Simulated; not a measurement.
# ZnSnN2: the cost of one run

Computed with an electronic-structure code (DFT PBEsol, scalar-relativistic, plane waves, PAW, and further levels as typed in the inputs, unless a step's input says otherwise).

## Step 1: The system as given

It takes space group Pna2_1 (No. 33, orthorhombic). The conventional cell has a = 5.854 Å, b = 6.737 Å, c = 5.481 Å, α = 90.00°, β = 90.00°, γ = 90.00°. Zn (site symmetry 1) is surrounded by 4 N at 2.05 to 2.07 Å. Sn (site symmetry 1) is surrounded by 4 N at 2.06 to 2.08 Å. N (site symmetry 1) has 2 Zn at 2.05 to 2.07 Å and 2 Sn at 2.07 to 2.08 Å as nearest neighbours. N (site symmetry 1) has 2 Zn at 2.05 Å and 2 Sn at 2.06 to 2.07 Å as nearest neighbours.

As a file:

```
CELL_PARAMETERS angstrom
5.85427 0.00000 0.00000
0.00000 6.73745 0.00000
0.00000 0.00000 5.48058
ATOMIC_POSITIONS crystal
Zn 0.58306 0.87495 0.99881
Zn 0.41694 0.12505 0.49881
Zn 0.91694 0.37495 0.49881
Zn 0.08306 0.62505 0.99881
Sn 0.58840 0.37506 0.99927
Sn 0.41160 0.62494 0.49927
Sn 0.91160 0.87506 0.49927
Sn 0.08840 0.12494 0.99927
N 0.58240 0.37437 0.37835
N 0.41760 0.62563 0.87835
N 0.91760 0.87437 0.87835
N 0.08240 0.12563 0.37835
N 0.57972 0.87579 0.37356
N 0.42028 0.12421 0.87356
N 0.92028 0.37579 0.87356
N 0.07972 0.62421 0.37356
```

The structure rests on an entry of the Materials Project (structure only); cell or positions may have been set otherwise for this series.

## Step 2: Relaxing cell and atoms: ZnSnN2, no spin

input.yaml reads:

```yaml
crystal:
  lattice:
    - [5.8542731, 0.0, 0.0]
    - [0.0, 6.7374542, 0.0]
    - [0.0, 0.0, 5.48058331]
  atoms:
    - { symbol: Zn, position: [0.58306262, 0.87494525, 0.99881237] }
    - { symbol: Zn, position: [0.41693738, 0.12505475, 0.49881237] }
    - { symbol: Zn, position: [0.91693738, 0.37494525, 0.49881237] }
    - { symbol: Zn, position: [0.08306262, 0.62505475, 0.99881237] }
    - { symbol: Sn, position: [0.58840042, 0.37506264, 0.9992746] }
    - { symbol: Sn, position: [0.41159958, 0.62493736, 0.4992746] }
    - { symbol: Sn, position: [0.91159958, 0.87506264, 0.4992746] }
    - { symbol: Sn, position: [0.08840042, 0.12493736, 0.9992746] }
    - { symbol: "N", position: [0.58239595, 0.37436694, 0.37835473] }
    - { symbol: "N", position: [0.41760405, 0.62563306, 0.87835473] }
    - { symbol: "N", position: [0.91760405, 0.87436694, 0.87835473] }
    - { symbol: "N", position: [0.08239595, 0.12563306, 0.37835473] }
    - { symbol: "N", position: [0.57971582, 0.87578583, 0.37355931] }
    - { symbol: "N", position: [0.42028418, 0.12421417, 0.87355931] }
    - { symbol: "N", position: [0.92028418, 0.37578583, 0.87355931] }
    - { symbol: "N", position: [0.07971582, 0.62421417, 0.37355931] }
scf:
  occupations: { method: fixed }
output:
  forces: true
  stress: true
  eigenvalues: true
  write_density: true
  write_potential: true
  elf: true
  volumetric_format: npy
kpoints:
  mp_grid: { grid: [4, 4, 4] }
hamiltonian:
  xc: pbesol
relax:
  f_tol: 0.003
  max_steps: 80
  cell: { stress_tol: 0.03 }
```

On the command line:

```bash
$ dft run input.yaml --threads 4 --pin off --max-ram 16384MiB --backend cpu --events-out ev --progress --plain --runs-dir out
```

What time and memory should one allow on 4 threads of Arm Neoverse V2, shared host?

About 87 s, with a peak of 0.97 GiB.
